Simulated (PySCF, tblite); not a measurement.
# C₂H₁₁GeNSi: geometry, infrared bands and NMR shifts

Aim: predict the infrared bands and NMR shifts of C₂H₁₁GeNSi (`C[SiH](C)[GeH2][NH2]`).

Computed with tblite 0.8.0 and PySCF 2.14.0, with density-fitted response routines of our own, on a single molecule in the gas phase. Atoms are numbered from 0 throughout.

## Step 1: Starting geometry

16 atoms, charge 0, multiplicity 1; geometry from: force field or distance geometry start.

Bonds of the start (Å): C0–Si1 1.86, Si1–C2 1.85, Si1–Ge3 2.31, Ge3–N4 1.86, C0–H5 1.12, C0–H6 1.11, C0–H7 1.10, Si1–H8 1.48, C2–H9 1.10, C2–H10 1.12, C2–H11 1.11, Ge3–H12 1.54, Ge3–H13 1.56, N4–H14 1.06, N4–H15 1.05.

## Step 2: Relaxing the molecule with GFN2-xTB

Job settings and geometry (Å):

```
{"job": {"kind": "relax", "xc": "GFN2-xTB", "basis": "xTB"}, "charge": 0, "multiplicity": 1}
C     -1.797300    -1.215000     0.575100
Si    -0.408500     0.023400     0.586800
C     -0.924000     1.581200    -0.265700
Ge     1.419300    -0.872200    -0.512000
N      2.798300     0.372000    -0.529600
H     -2.688100    -0.782600     1.098700
H     -2.078600    -1.439500    -0.477900
H     -1.480800    -2.138300     1.092400
H     -0.031700     0.322800     1.987700
H     -0.102100     2.313400    -0.250000
H     -1.814800     2.014700     0.250900
H     -1.206800     1.349300    -1.318000
H      1.009100    -1.239400    -1.944900
H      1.897900    -2.155200     0.237100
H      2.417400     1.232200    -1.009400
H      2.983000     0.642200     0.467500
```

Command:

```sh
> OMP_NUM_THREADS=1 python probes_run.py task.json out
```

One launch serves the whole session: the jobs run in the order shown.

Standard output:

```text
step      E/eV     max force
  0    -447.37820    1.453
  1    -447.52079    0.588
  2    -447.56601    0.639
  3    -447.60156    0.506
  4    -447.64072    0.433
  5    -447.66305    0.380
  6    -447.68560    0.451
  7    -447.70728    0.480
  8    -447.72491    0.368
  9    -447.73474    0.290
 10    -447.74002    0.175
 11    -447.74386    0.170
 12    -447.74850    0.211
 13    -447.75344    0.209
 14    -447.75708    0.137
 15    -447.75912    0.094
 16    -447.76068    0.111
 17    -447.76295    0.181
 18    -447.76644    0.218
 19    -447.77045    0.189
 20    -447.77368    0.117
 21    -447.77587    0.109
 22    -447.77761    0.151
 23    -447.77916    0.128
 24    -447.78018    0.065
 25    -447.78074    0.058
 26    -447.78118    0.064
 27    -447.78163    0.074
 28    -447.78203    0.055
 29    -447.78231    0.037
 30    -447.78251    0.038
 31    -447.78269    0.046
 32    -447.78288    0.043
 33    -447.78310    0.045
 34    -447.78338    0.060
 35    -447.78370    0.056
 36    -447.78397    0.037
 37    -447.78415    0.032
 38    -447.78430    0.049
 39    -447.78449    0.062
 40    -447.78472    0.058
 41    -447.78491    0.033
 42    -447.78502    0.026
 43    -447.78511    0.035
 44    -447.78525    0.052
 45    -447.78543    0.060
 46    -447.78565    0.047
 47    -447.78586    0.046
 48    -447.78609    0.046
 49    -447.78635    0.047
 50    -447.78661    0.046
 51    -447.78676    0.028
 52    -447.78683    0.019
 53    -447.78688    0.023
 54    -447.78695    0.036
 55    -447.78703    0.035
 56    -447.78709    0.017
 57    -447.78712    0.013
 58    -447.78715    0.017
 59    -447.78719    0.027
 60    -447.78723    0.029
 61    -447.78728    0.020
 62    -447.78731    0.013
 63    -447.78735    0.017
 64    -447.78739    0.021
 65    -447.78744    0.021
 66    -447.78747    0.014
 67    -447.78750    0.011
 68    -447.78753    0.019
 69    -447.78757    0.029
 70    -447.78764    0.032
 71    -447.78770    0.023
 72    -447.78773    0.011
 73    -447.78775    0.011
 74    -447.78776    0.010
```

The steps of the relaxation: (not every step is listed)

| step | energy from step 0 (eV) | largest force (eV/Å) |
| --- | --- | --- |
| 0 | 0.0000 | 1.4533 |
| 1 | -0.1426 | 0.5881 |
| 2 | -0.1878 | 0.6392 |
| 3 | -0.2234 | 0.5061 |
| 4 | -0.2625 | 0.4327 |
| 5 | -0.2849 | 0.3796 |
| 6 | -0.3074 | 0.4510 |
| 7 | -0.3291 | 0.4805 |
| 8 | -0.3467 | 0.3683 |
| 14 | -0.3789 | 0.1367 |
| 20 | -0.3955 | 0.1166 |
| 26 | -0.4030 | 0.0636 |
| 32 | -0.4047 | 0.0427 |
| 38 | -0.4061 | 0.0489 |
| 44 | -0.4071 | 0.0518 |
| 50 | -0.4084 | 0.0463 |
| 56 | -0.4089 | 0.0172 |
| 62 | -0.4091 | 0.0132 |
| 68 | -0.4093 | 0.0194 |
| 69 | -0.4094 | 0.0287 |
| 70 | -0.4094 | 0.0323 |
| 71 | -0.4095 | 0.0234 |
| 72 | -0.4095 | 0.0115 |
| 73 | -0.4096 | 0.0108 |
| 74 | -0.4096 | 0.0100 |

Distances of close pairs at the start and the end, largest changes first:

| bond | before (Å) | after (Å) | change (Å) |
| --- | --- | --- | --- |
| Si1–Ge3 | 2.313 | 2.372 | +0.059 |
| Si1–C2 | 1.849 | 1.905 | +0.056 |
| Ge3–H13 | 1.561 | 1.513 | -0.048 |
| N4–H14 | 1.056 | 1.011 | -0.045 |
| N4–H15 | 1.049 | 1.011 | -0.038 |
| C0–Si1 | 1.861 | 1.899 | +0.038 |
| C0–H5 | 1.120 | 1.086 | -0.034 |
| C2–H10 | 1.117 | 1.086 | -0.031 |

The next job starts from the end point, and lists it.

## Step 3: Infrared spectrum with GFN2-xTB

Job settings and geometry (Å):

```
{"job": {"kind": "ir", "xc": "GFN2-xTB", "basis": "xTB"}, "charge": 0, "multiplicity": 1}
C     -1.887554    -1.237788     0.594768
Si    -0.483762     0.040027     0.631058
C     -1.063599     1.637800    -0.228894
Ge     1.435773    -0.823910    -0.461692
N      2.900571     0.264777    -0.576478
H     -2.777111    -0.860424     1.089717
H     -2.158955    -1.495030    -0.425439
H     -1.591624    -2.154156     1.096558
H     -0.163937     0.364876     2.036065
H     -0.293861     2.404582    -0.198602
H     -1.951188     2.046220     0.244853
H     -1.302429     1.454647    -1.273753
H      1.238919    -1.218506    -1.909710
H      2.024639    -2.061762     0.178640
H      2.764194     1.107719    -1.118331
H      3.302324     0.539873     0.309830
```

Standard output:

```text
mode    cm-1     km/mol
  1     -12.5      1.24
  2      85.7      4.31
  3     109.7      1.26
  4     113.7      2.87
  5     140.4      6.74
  6     150.9      5.44
  7     180.3     35.08
  8     194.9      6.63
  9     321.7     11.95
 10     344.3     15.00
 11     569.5    371.60
 12     597.0     60.07
 13     602.4     84.88
 14     621.6     71.34
 15     643.1     50.56
 16     693.2     54.37
 17     734.0    344.24
 18     751.0     11.74
 19     791.7      2.54
 20     818.0     78.85
 21     823.9     31.74
 22     830.9    427.00
 23     835.3    137.49
 24     860.5     47.40
 25    1365.5     13.21
 26    1368.2      4.71
 27    1479.6      0.37
 28    1482.7      0.35
 29    1484.2      0.34
 30    1488.8      1.11
 31    1516.5     22.08
 32    1861.0    480.53
 33    1930.8    626.15
 34    2130.3    401.65
 35    3022.1     19.77
 36    3027.6     20.89
 37    3031.1     35.52
 38    3037.5      2.83
 39    3040.2     11.59
 40    3042.0     55.84
 41    3412.3      3.13
 42    3434.5      6.48
```

The strongest bands and the atoms that carry them (share of the mass-weighted mode):

| cm⁻¹ | km/mol | atoms |
| --- | --- | --- |
| 570 | 371.6 | N4 62 %, H14 12 %, H15 11 % |
| 602 | 84.9 | H8 42 %, H12 30 %, H15 13 % |
| 734 | 344.2 | H12 30 %, H13 28 %, N4 12 % |
| 831 | 427.0 | H12 23 %, H13 21 %, H5 13 % |
| 835 | 137.5 | H14 26 %, H15 25 %, H13 13 %, H12 10 % |
| 1861 | 480.5 | H12 54 %, H13 45 % |
| 1931 | 626.1 | H13 53 %, H12 45 % |
| 2130 | 401.6 | H8 97 % |

## Step 4: NMR shieldings: PBE0/pcSseg-1

Settings changed since step 3:

```diff
@@ -1,2 +1,2 @@
-{"job": {"kind": "ir", "xc": "GFN2-xTB", "basis": "xTB"}, "charge": 0, "multiplicity": 1}
+{"job": {"kind": "nmr", "xc": "PBE0", "basis": "pcSseg-1"}, "charge": 0, "multiplicity": 1}
 C     -1.887554    -1.237788     0.594768
```

With the program's defaults for keys left out, this is: GIAO PBE0/pcSseg-1 NMR shielding, non-relativistic, gas phase.

Standard output:

```text
coarse grid: 56504 points
cycle   1  E = -2503.1971768373  dE = -5.675e-01  |g| = 9.948e-01  |ddm| = 3.508e+00
cycle   2  E = -2503.1185630754  dE =  7.861e-02  |g| = 1.117e+00  |ddm| = 1.214e+00
cycle   3  E = -2503.3023497595  dE = -1.838e-01  |g| = 1.522e-01  |ddm| = 8.406e-01
cycle   4  E = -2503.3069241216  dE = -4.574e-03  |g| = 5.700e-02  |ddm| = 1.578e-01
cycle   5  E = -2503.3075512355  dE = -6.271e-04  |g| = 7.663e-03  |ddm| = 5.473e-02
cycle   6  E = -2503.3075677964  dE = -1.656e-05  |g| = 1.089e-03  |ddm| = 1.169e-02
cycle   7  E = -2503.3075681480  dE = -3.516e-07  |g| = 1.875e-04  |ddm| = 1.720e-03
final grid: 117464 points
cycle   8  E = -2503.3075565642  dE = -4.225e-08  |g| = 1.422e-04  |ddm| = 1.420e-03
cycle   9  E = -2503.3075565655  dE = -1.248e-09  |g| = 1.316e-04  |ddm| = 2.608e-04
cycle  10  E = -2503.3075565687  dE = -3.162e-09  |g| = 1.866e-05  |ddm| = 1.174e-04
cycle  11  E = -2503.3075565687  dE = -7.685e-11  |g| = 4.864e-06  |ddm| = 1.976e-05
converged SCF energy = -2503.3075565687

GIAO shielding tensors (ppm)
atom      isotropic    diamagn.    paramagn.     s11        s22        s33       span
  0 C      192.080     253.429     -61.349    187.827    192.198    196.215      8.388
  1 Si     391.374     881.071    -489.697    360.983    398.035    415.103     54.121
  2 C      191.946     254.107     -62.161    189.791    191.843    194.205      4.413
  3 Ge    1466.145    2758.529   -1292.384   1295.471   1443.425   1659.539    364.068
  4 N      279.557     320.613     -41.056    241.903    261.434    335.335     93.432
  5 H       31.418      29.676       1.742     26.438     28.502     39.315     12.877
  6 H       31.725      31.436       0.289     27.353     29.704     38.119     10.766
  7 H       31.646      30.464       1.182     26.501     29.310     39.126     12.625
  8 H       27.434      30.258      -2.825     24.819     25.071     32.411      7.592
  9 H       31.439      31.878      -0.439     26.239     29.493     38.586     12.347
 10 H       31.316      30.231       1.085     26.404     28.376     39.168     12.764
 11 H       31.597      32.088      -0.491     27.406     29.333     38.051     10.645
 12 H       27.140      30.472      -3.332     20.308     23.340     37.773     17.464
 13 H       27.082      30.037      -2.954     19.879     23.242     38.126     18.246
 14 H       32.516      33.093      -0.576     23.941     28.854     44.754     20.814
 15 H       32.659      32.342       0.316     24.120     28.413     45.443     21.324
```

It took 44 s on 1 thread of Arm Neoverse N1, shared host; peak memory 0.73 GiB.

Shifts follow as δ = σ(reference) − σ, with reference shieldings (ppm) from runs at the same level and on the same kind of geometry: ¹H TMS 31.72, ¹³C TMS 186.9, ²⁹Si TMS 349.2, ¹⁵N NH3 267.7, ⁷³Ge GeMe4 1331. The references are single molecules in the gas phase, so shifts against H2O, NH3, PH3, H3PO4 or CFCl3 are not on the usual liquid scales and can be off by tens of ppm. Atoms listed in one row are averaged.

| atoms | environment | σ (ppm) | δ (ppm) |
| --- | --- | --- | --- |
| C0, C2 | methyl carbon bonded to Si | 192.0 | -5.1 |
| H12, H13 | hydrogen on a germanium bonded to N, Si | 27.11 | 4.61 |
| H8 | hydrogen on a silicon bonded to 2 C, Ge | 27.43 | 4.28 |
| H5, H6, H7, H9, H10, H11 | hydrogen on a methyl carbon bonded to Si | 31.52 | 0.19 |
| H14, H15 | hydrogen on a nitrogen bonded to Ge | 32.59 | -0.87 |
| Si1 | silicon bonded to 2 C, Ge, H | 391.4 | -42.2 |
| Ge3 | germanium bonded to N, Si, 2 H | 1466 | -135 |
| N4 | nitrogen bonded to Ge, 2 H | 279.6 | -11.8 |

The run also stored atomic charges by several schemes (e):

| atoms | Mulliken | IAO | Hirshfeld | ESP fit |
| --- | --- | --- | --- | --- |
| C0, C2 | -0.62 | -0.71 | -0.21 | -0.59 |
| Si1 | 0.60 | 0.63 | 0.28 | 0.51 |
| Ge3 | 0.19 | 0.47 | 0.27 | 0.30 |
| N4 | -0.66 | -0.80 | -0.33 | -0.88 |

Mayer bond orders: C0–Si1 0.95, Si1–C2 0.95, Si1–Ge3 0.88, Ge3–N4 0.93.

## Step 5: Summary of results

| quantity | value |
| --- | --- |
| strongest single infrared mode (GFN2-xTB) | 1931 cm⁻¹, 626 km/mol |
| zero-point energy (GFN2-xTB) | 75.7 kcal/mol |
| ¹³C shifts against TMS (PBE0/pcSseg-1, means over atoms taken as alike) | -5.1 ppm |
| ¹H shifts against TMS (PBE0/pcSseg-1, means over atoms taken as alike) | 4.61, 4.28, 0.19, -0.87 ppm |
| ²⁹Si shifts against TMS (PBE0/pcSseg-1) | -42.2 ppm |
| ⁷³Ge shifts against GeMe4 (PBE0/pcSseg-1) | -135 ppm |
| ¹⁵N shifts against NH3 (PBE0/pcSseg-1) | -11.8 ppm |

In words: Relaxing lowered the energy by 0.410 eV in 74 steps; the close pair that moved most is Si1–Ge3, from 2.313 to 2.372 Å. The lowest mode is slightly imaginary (12i cm⁻¹), a soft motion within the noise of the Hessian, so the minimum is not strictly shown. The strongest single mode, at 1931 cm⁻¹, moves mainly H13 and H12. GFN2-xTB is a fitted tight-binding method: band positions and strengths are rough. Its intensities can rank the bands wrongly. At PBE0/pcSseg-1: The widest tensor belongs to Ge3: span 364 ppm, with a paramagnetic part of -1292 ppm. Spin-orbit coupling is left out, which matters for shieldings and couplings at and beside the heavy atoms.
